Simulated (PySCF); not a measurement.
# HF/def2-TZVPD (core potential) run of SnNH4F (SMILES [NH2][SnH2][F])

What is the vertical singlet–triplet gap of SnNH4F at HF/def2-TZVPD (core potential)? 

The results are computed with PySCF 2.14.0.

### 1 The system as given

SnNH4F has 7 atoms, charge 0, and is taken as a singlet. As SMILES, `[NH2][SnH2][F]`. Geometry: relaxed at PBE0-D4/def2-TZVP. This is one conformer, not always the lowest.

Bond lengths: N1–Sn2 1.995 Å, Sn2–F3 1.926 Å, N1–H4 1.008 Å, N1–H5 1.008 Å, Sn2–H6 1.699 Å, Sn2–H7 1.699 Å. Angles: N1–Sn2–F3 105.2°, N1–Sn2–H6 111.6°, N1–Sn2–H7 111.8°, F3–Sn2–H6 103.8°, F3–Sn2–H7 103.8°, Sn2–N1–H4 117.7°, Sn2–N1–H5 117.8°, H6–Sn2–H7 119.0°, H4–N1–H5 110.3°.

### 2 A single-point energy at HF/def2-TZVPD (core potential)

The input, job.py:

```python
# [NH2][SnH2][F]
from pyscf import gto

mol = gto.M(
    atom=[
    ('N', (-0.824600, 0.088300, -0.943000)),
    ('Sn', (0.497700, -0.065100, 0.542900)),
    ('F', (0.233900, -1.827500, 1.272400)),
    ('H', (-1.584200, 0.741400, -0.829600)),
    ('H', (-0.469500, 0.125500, -1.885700)),
    ('H', (0.113100, 0.971100, 1.833800)),
    ('H', (2.094900, -0.101800, -0.036600)),
],
    basis='def2-tzvpd',
    verbose=3,
    ecp={'Sn': 'def2-svp'},
    max_memory=1860,
    spin=0,
)

hf = mol.RHF()
hf.conv_tol = 1e-10
hf.kernel()
if not hf.converged:
    hf = hf.newton().run(hf.mo_coeff, hf.mo_occ)

energy = hf.e_tot
print('E(%s) = %.9f' % ('HF', energy))
```

Launch:

```console
$ OMP_NUM_THREADS=1 python job.py
```

Standard output:

```text
converged SCF energy = -369.662076469902
E(HF) = -369.662076470
```

Wall time 13 s (1 thread of Arm Neoverse V1, shared host); peak memory 0.9 GiB.

### 3 The triplet at the same level

The input, start.xyz:

```xyz
7

N     -0.824600     0.088300    -0.943000
Sn     0.497700    -0.065100     0.542900
F      0.233900    -1.827500     1.272400
H     -1.584200     0.741400    -0.829600
H     -0.469500     0.125500    -1.885700
H      0.113100     0.971100     1.833800
H      2.094900    -0.101800    -0.036600
```

The input, run.py:

```python
from pyscf import gto

mol = gto.M(
    atom='start.xyz',
    ecp={'Sn': 'def2-svp'},
    spin=2,
    max_memory=1860,
    verbose=4,
    basis='def2-tzvpd',
)

hf = mol.UHF()
hf.conv_tol = 1e-10
hf.kernel()
if not hf.converged:
    hf = hf.newton().run(hf.mo_coeff, hf.mo_occ)

energy = hf.e_tot
print('E = %.10f Eh' % energy)
```

Launch:

```console
$ OMP_NUM_THREADS=1 python run.py
```

Standard output:

```text
PySCF version 2.14.0

[INPUT] num. atoms = 7
[INPUT] num. electrons = 42
[INPUT] charge = 0
[INPUT] spin (= nelec alpha-beta = 2S) = 2
[INPUT] symmetry False subgroup None
[INPUT] Mole.unit = angstrom
[INPUT] Symbol           X                Y                Z      unit          X                Y                Z       unit  Magmom
[INPUT]  1 N     -0.824600000000   0.088300000000  -0.943000000000 AA   -1.558268162316   0.166862816799  -1.782011735465 Bohr   0.0
[INPUT]  2 Sn     0.497700000000  -0.065100000000   0.542900000000 AA    0.940516692196  -0.123021170709   1.025932313026 Bohr   0.0
[INPUT]  3 F      0.233900000000  -1.827500000000   1.272400000000 AA    0.442006940536  -3.453474492643   2.404487520897 Bohr   0.0
[INPUT]  4 H     -1.584200000000   0.741400000000  -0.829600000000 AA   -2.993704126536   1.401042948753  -1.567716792939 Bohr   0.0
[INPUT]  5 H     -0.469500000000   0.125500000000  -1.885700000000 AA   -0.887226415483   0.237160628633  -3.563456553092 Bohr   0.0
[INPUT]  6 H      0.113100000000   0.971100000000   1.833800000000 AA    0.213728024688   1.835113039565   3.465379767227 Bohr   0.0
[INPUT]  7 H      2.094900000000  -0.101800000000  -0.036600000000 AA    3.958787258351  -0.192374119481  -0.069163976159 Bohr   0.0

[... 27 lines left out ...]
WARN: HOMO -0.410472047486401 >= LUMO -0.624006264039402
[... 5 lines left out ...]
WARN: HOMO -0.0219500368388807 >= LUMO -0.134997568099443
[... 90 lines left out ...]
converged SCF energy = -369.488703175482  <S^2> = 2.0098225  2S+1 = 3.0065412
E = -369.4887031755 Eh
```

Wall time 32 s (1 thread of Arm Neoverse V1, shared host); peak memory 0.9 GiB.

### 4 What came out

Level: HF/def2-TZVPD (core potential).

| quantity | value |
| --- | --- |
| singlet: total energy | -369.66208 Eh |
| singlet: dipole moment | 3.98 D |
| singlet: HOMO energy | -11.24 eV |
| singlet: LUMO energy | 1.44 eV |
| singlet: HOMO–LUMO gap | 12.68 eV |
| triplet: total energy | -369.48870 Eh |
| triplet: dipole moment | 1.04 D |
| triplet: HOMO energy (highest over α and β) | -4.18 eV |
| triplet: LUMO energy (lowest over α and β) | -1.00 eV |
| triplet: ⟨S²⟩ | 2.010 |
| vertical energy of the triplet above the singlet | 4.718 eV |

What this shows: At this shape the triplet lies 4.72 eV (109 kcal/mol) above the singlet. Mulliken charges (singlet) run from -0.76 on N1 to +1.01 on Sn2; in a basis this large or diffuse they mean little. Mulliken charges (triplet) run from -0.64 on F3 to +0.50 on H4; in a basis this large or diffuse they mean little.
